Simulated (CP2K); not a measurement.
# BSiH4SeCl (SMILES [SiH3][Se]BCl): PM3

What is the energy change on altering one bond length of BSiH4SeCl at PM3? 

The results are computed with CP2K 2026.2.

1 further run of the same task is left out (set aside as unsound or not needed).

**1. Starting point**

The species is BSiH4SeCl (8 atoms), meant as a singlet with charge 0. SMILES: `[SiH3][Se]BCl`. Geometry: a GFN2-xTB relaxation, a rough one for these elements and not checked as a minimum. This is one conformer, not always the lowest.

Bond lengths: Si1–Se2 2.293 Å, Se2–B3 1.946 Å, B3–Cl4 1.682 Å, Si1–H5 1.462 Å, Si1–H6 1.454 Å, Si1–H7 1.461 Å, B3–H8 1.173 Å. Angles: Si1–Se2–B3 99.4°, Se2–B3–Cl4 121.5°, Se2–Si1–H5 108.2°, Se2–Si1–H6 101.9°, Se2–Si1–H7 109.0°, Se2–B3–H8 119.1°, Cl4–B3–H8 119.4°, H5–Si1–H6 113.1°, H5–Si1–H7 110.6°, H6–Si1–H7 113.5°.

**2. Energy and forces at PM3**

Input file molecule.pdb:

```
HETATM    1 Si   MOL A   1      -0.836   0.985  -0.659  1.00  0.00          SI
HETATM    2 Se   MOL A   1      -0.408   0.066   1.398  1.00  0.00          SE
HETATM    3 B    MOL A   1       0.913  -1.266   0.881  1.00  0.00           B
HETATM    4 Cl   MOL A   1       2.553  -0.898   0.816  1.00  0.00          CL
HETATM    5 H    MOL A   1      -1.383  -0.060  -1.522  1.00  0.00           H
HETATM    6 H    MOL A   1      -1.804   2.018  -0.329  1.00  0.00           H
HETATM    7 H    MOL A   1       0.409   1.510  -1.214  1.00  0.00           H
HETATM    8 H    MOL A   1       0.557  -2.355   0.629  1.00  0.00           H
END
```

Input file run.inp:

```
&GLOBAL
    PROJECT_NAME run
    RUN_TYPE ENERGY_FORCE
    PRINT_LEVEL MEDIUM
&END GLOBAL

&FORCE_EVAL
    METHOD QUICKSTEP
    &DFT
        &QS
            METHOD PM3
            EPS_DEFAULT 1.0E-10
            &SE
                &COULOMB
                    CUTOFF [angstrom] 50
                    RC_RANGE [angstrom] 0
                &END COULOMB
                &EXCHANGE
                    CUTOFF [angstrom] 50
                    RC_RANGE [angstrom] 0
                &END EXCHANGE
            &END SE
        &END QS
        &POISSON
            PERIODIC NONE
            POISSON_SOLVER ANALYTIC
        &END POISSON
        ! SCF settings
        &SCF
            SCF_GUESS ATOMIC
            EPS_SCF 1.0E-06
            MAX_SCF 30
            &OT
                MINIMIZER DIIS
                PRECONDITIONER FULL_ALL
            &END OT
            &OUTER_SCF
                EPS_SCF 1.0E-06
                MAX_SCF 10
            &END OUTER_SCF
        &END SCF
        &PRINT
            &MOMENTS
                PERIODIC F
                REFERENCE COM
                MAX_MOMENT 1
            &END MOMENTS
            &MO_CUBES
                NLUMO 1
                NHOMO -1
                WRITE_CUBE F
            &END MO_CUBES
            &HIRSHFELD OFF
            &END HIRSHFELD
        &END PRINT
    &END DFT
    &SUBSYS
        &CELL
            ABC 20.4 20.4 18.9
            PERIODIC NONE
        &END CELL
        &TOPOLOGY
            COORD_FILE_NAME molecule.pdb
            COORD_FILE_FORMAT PDB
            CONN_FILE_FORMAT OFF
            &CENTER_COORDINATES
            &END CENTER_COORDINATES
        &END TOPOLOGY
    &END SUBSYS
    ! extra output
    &PRINT
        &FORCES ON
        &END FORCES
    &END PRINT
&END FORCE_EVAL
```

On the command line:

```sh
$ OMP_NUM_THREADS=1 cp2k.psmp -i run.inp > run.out 2>&1
```

What it wrote:

```text
CP2K| version string:                                       CP2K version 2026.2
[...]
 GLOBAL| Method name                                                        CP2K
[...]
 GLOBAL| Run type                                                   ENERGY_FORCE
[...]
                             - Atoms:                                          8
[...]
                             - Spherical basis functions:                     20
[...]
 Number of electrons:                                                         24
[...]
     1 OT DIIS     0.15E+00    0.0     0.27210161       -22.6898523933 -2.27E+01
[...]
    11 OT DIIS     0.15E+00    0.0     0.00000083       -25.8779796315 -3.14E-10
  *** SCF run converged in    11 steps ***
  Core-core repulsion energy [eV]:                           1044.22801102206472
  Core Hamiltonian energy [eV]:                             -1058.36051389034265
  Two-electron integral energy [eV]:                        -1380.08626863380982
  Electronic energy [eV]:                                   -1748.40364820724744
  Total energy [eV]:                                         -704.17563718518272
  Atomic reference energy [eV]:                               703.39505534139346
  Heat of formation [kcal/mol]:                               -18.00064637160159
[...]
 SE_DIPOLE| Moment [Debye]          0.50997861       0.24135071       2.04033024
 SE_DIPOLE| Derivative [a.u.]       0.00000000       0.00000000       0.00000000
 *** WARNING in qs_scf_post_se.F:140 :: Printing of MO cube files not ***
 *** implemented for Semi-Empirical method.                           ***
 ENERGY| Total FORCE_EVAL ( QS ) energy [hartree]            -25.877979631557729
 FORCES| Atomic forces [hartree/bohr]
 FORCES|   Atom     x               y               z               |f|
 FORCES|      1  1.06329085E-04  1.98339201E-03 -1.16008376E-02   1.17696466E-02
 FORCES|      2  5.15309039E-03 -9.46523742E-03  2.21968342E-02   2.46747748E-02
 FORCES|      3  2.61976644E-02  8.01917160E-03 -3.21621736E-03   2.75856627E-02
 FORCES|      4 -2.17896376E-02 -2.03256871E-03  2.38984089E-03   2.20143359E-02
 FORCES|      5 -3.33185144E-03 -2.60575887E-03 -5.09307274E-03   6.62046851E-03
 FORCES|      6 -5.13459244E-03  6.22246322E-03 -9.57720184E-04   8.12405785E-03
 FORCES|      7  3.99553086E-03  3.90389540E-03 -3.83909385E-03   6.77814929E-03
 FORCES|      8 -5.19653319E-03 -6.02535723E-03  1.20266593E-04   7.95759706E-03
 FORCES| Sum     3.60822483E-16 -4.85722573E-17 -9.71445147E-17
 FORCES| Total atomic force                                       3.76814524E-16
[...]
```

Run time: 0.6 s. Hardware: 1 thread of Arm Neoverse V1, shared host.

**3. The distorted shape**

Input file molecule.pdb:

```
HETATM    1 Si   MOL A   1      -0.643   0.778  -0.725  1.00  0.00          SI
HETATM    2 Se   MOL A   1      -0.215  -0.141   1.333  1.00  0.00          SE
HETATM    3 B    MOL A   1       1.107  -1.473   0.815  1.00  0.00           B
HETATM    4 Cl   MOL A   1       2.746  -1.105   0.750  1.00  0.00          CL
HETATM    5 H    MOL A   1      -1.190  -0.266  -1.588  1.00  0.00           H
HETATM    6 H    MOL A   1      -1.804   2.018  -0.329  1.00  0.00           H
HETATM    7 H    MOL A   1       0.603   1.303  -1.280  1.00  0.00           H
HETATM    8 H    MOL A   1       0.751  -2.562   0.563  1.00  0.00           H
END
```

Input file molecule.inp:

```
&FORCE_EVAL
  METHOD QUICKSTEP
  &DFT
    CHARGE 0
    MULTIPLICITY 1
    &QS
      METHOD PM3
      EPS_DEFAULT 1.0E-10
      &SE
        &COULOMB
          CUTOFF [angstrom] 50
          RC_RANGE [angstrom] 0
        &END COULOMB
        &EXCHANGE
          CUTOFF [angstrom] 50
          RC_RANGE [angstrom] 0
        &END EXCHANGE
      &END SE
    &END QS
    &POISSON
      PERIODIC NONE
      POISSON_SOLVER ANALYTIC
    &END POISSON
    &SCF
      SCF_GUESS ATOMIC
      EPS_SCF 1.0E-06
      MAX_SCF 30
      &OT ON
        MINIMIZER DIIS
        PRECONDITIONER FULL_ALL
      &END OT
      &OUTER_SCF
        EPS_SCF 1.0E-06
        MAX_SCF 10
      &END OUTER_SCF
    &END SCF
    &PRINT
      &MOMENTS
        PERIODIC F
        REFERENCE COM
        MAX_MOMENT 1
      &END MOMENTS
      &MO_CUBES
        NLUMO 1
        NHOMO -1
        WRITE_CUBE F
      &END MO_CUBES
      &HIRSHFELD OFF
      &END HIRSHFELD
    &END PRINT
  &END DFT
  &SUBSYS
    &CELL
      ABC [angstrom] 20.6 20.6 18.9
      PERIODIC NONE
    &END CELL
    &TOPOLOGY
      COORD_FILE_NAME molecule.pdb
      COORD_FILE_FORMAT PDB
      CONN_FILE_FORMAT OFF
      &CENTER_COORDINATES
      &END CENTER_COORDINATES
    &END TOPOLOGY
  &END SUBSYS
  &PRINT
    &FORCES ON
    &END FORCES
  &END PRINT
&END FORCE_EVAL

&GLOBAL
  PROJECT molecule
  RUN_TYPE ENERGY_FORCE
  PRINT_LEVEL MEDIUM
&END GLOBAL
```

On the command line:

```sh
$ OMP_NUM_THREADS=1 cp2k.psmp molecule.inp > molecule.out
```

What it wrote:

```text
CP2K| version string:                                       CP2K version 2026.2
[...]
 GLOBAL| Method name                                                        CP2K
[...]
 GLOBAL| Run type                                                   ENERGY_FORCE
[...]
                             - Atoms:                                          8
[...]
                             - Spherical basis functions:                     20
[...]
 Number of electrons:                                                         24
[...]
     1 OT DIIS     0.15E+00    0.0     0.27089256       -22.7028935800 -2.27E+01
[...]
    11 OT DIIS     0.15E+00    0.0     0.00000041       -25.8619027852 -1.03E-10
  *** SCF run converged in    11 steps ***
  Core-core repulsion energy [eV]:                           1037.97784169993383
  Core Hamiltonian energy [eV]:                             -1057.97830157845578
  Two-electron integral energy [eV]:                        -1367.47540813933119
  Electronic energy [eV]:                                   -1741.71600564812161
  Total energy [eV]:                                         -703.73816394818755
  Atomic reference energy [eV]:                               703.39505534139346
  Heat of formation [kcal/mol]:                                -7.91227306539832
[...]
 SE_DIPOLE| Moment [Debye]          0.53785355       0.19336091       2.02197792
 SE_DIPOLE| Derivative [a.u.]       0.00000000       0.00000000       0.00000000
 *** WARNING in qs_scf_post_se.F:140 :: Printing of MO cube files not ***
 *** implemented for Semi-Empirical method.                           ***
 ENERGY| Total FORCE_EVAL ( QS ) energy [hartree]            -25.861902785178884
 FORCES| Atomic forces [hartree/bohr]
 FORCES|   Atom     x               y               z               |f|
 FORCES|      1 -4.42403380E-02  4.98172513E-02  3.43916960E-03   6.67142707E-02
 FORCES|      2  4.72552918E-03 -8.89249023E-03  2.18701050E-02   2.40771365E-02
 FORCES|      3  2.59098665E-02  8.11118107E-03 -3.17711794E-03   2.73350786E-02
 FORCES|      4 -2.16130500E-02 -1.97590821E-03  2.38527751E-03   2.18338658E-02
 FORCES|      5 -4.11141488E-03 -1.46968919E-03 -4.64398927E-03   6.37419446E-03
 FORCES|      6  4.19359009E-02 -4.41689201E-02 -1.66437212E-02   6.31389479E-02
 FORCES|      7  2.60808756E-03  4.62453425E-03 -3.32708980E-03   6.26561763E-03
 FORCES|      8 -5.21458128E-03 -6.04595889E-03  9.73660928E-05   7.98467013E-03
 FORCES| Sum    -4.02455846E-16 -2.70616862E-16  3.53883589E-16
 FORCES| Total atomic force                                       6.00364713E-16
[...]
```

Wall time 0.6 s (1 thread of Arm Neoverse V1, shared host).

**4. Results**

At PM3:

| quantity | value |
| --- | --- |
| first shape: total energy | -25.87798 Eh |
| first shape: dipole moment | 2.12 D |
| first shape: heat of formation at this unrelaxed shape | -18.0 kcal/mol |
| first shape: largest force on an atom | 1.419 eV/Å |
| distorted shape: total energy | -25.86190 Eh |
| distorted shape: dipole moment | 2.10 D |
| distorted shape: heat of formation at this unrelaxed shape | -7.9 kcal/mol |
| distorted shape: largest force on an atom | 3.431 eV/Å |
| energy change with the Si1–H6 bond stretched from 1.454 to 1.744 Å | 0.437 eV |

In words: With the Si1–H6 bond stretched from 1.454 to 1.744 Å the energy rises by 0.44 eV (42.2 kJ/mol). The first shape isn't relaxed at this level, so the change isn't measured from a minimum. The largest force (first shape) is 1.42 eV/Å: the shape isn't a stationary point for this species at this level.
